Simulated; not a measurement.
# RbSn: the cost of one run

Method: DFT r2SCAN, scalar-relativistic, plane waves, PAW.

2 further runs of the same task are left out: 2 set aside as unsound or not needed. Runs told in other sessions of the task aren't counted.

**1. The structure to begin with**

It takes space group Pm-3m (No. 221, cubic). Conventional cell: a = 3.545 Å, b = 3.545 Å, c = 3.545 Å, α = 90.00°, β = 90.00°, γ = 90.00°. Li (site symmetry m-3m) has 8 Pb at 3.07 Å in its first shell of neighbours. Around Pb (site symmetry m-3m) lie 8 Li at 3.07 Å.

As a file:

```
Li Pb
1.0
     3.54501    0.00000    0.00000
     0.00000    3.54501    0.00000
     0.00000    0.00000    3.54501
Li Pb
1 1
Direct
  0.50000 0.50000 0.50000
  0.00000 0.00000 0.00000
```

It is the result of an earlier relaxation at this level (volume 22.28 Å³/atom; gap on the mesh: none (metal)).

**2. Swap Li → Rb, Pb → Sn**

RbSn starts from the relaxed positions of LiPb, with all lengths scaled by 1.205, a guess from tabulated radii.

**3. Quick check of gap, pressure and forces (RbSn)**

File input.yaml:

```yaml
crystal:
  lattice:
    - [4.2712995799, 0.0, 0.0]
    - [0.0, 4.2712995799, 0.0]
    - [0.0, 0.0, 4.2712995799]
  atoms:
    - { symbol: Rb, position: [0.5, 0.5, 0.5] }
    - { symbol: Sn, position: [0.0, 0.0, 0.0] }
basis:
  ecutwfc: 500
kpoints:
  mp_grid: { grid: [4, 4, 4] }
hamiltonian:
  xc: r2scan
scf:
  occupations: { method: gaussian, width: 0.1 }
output:
  forces: true
  stress: true
  eigenvalues: true
```

Run with:

```
dft run input.yaml --threads 1 --pin off --max-ram 2560MiB --backend cpu --events-out ev --progress --plain --runs-dir out
```

Q: Estimate wall time and peak memory on 1 thread of Arm Neoverse V1, shared host.

About 3.2 s, with a peak of 0.42 GiB.
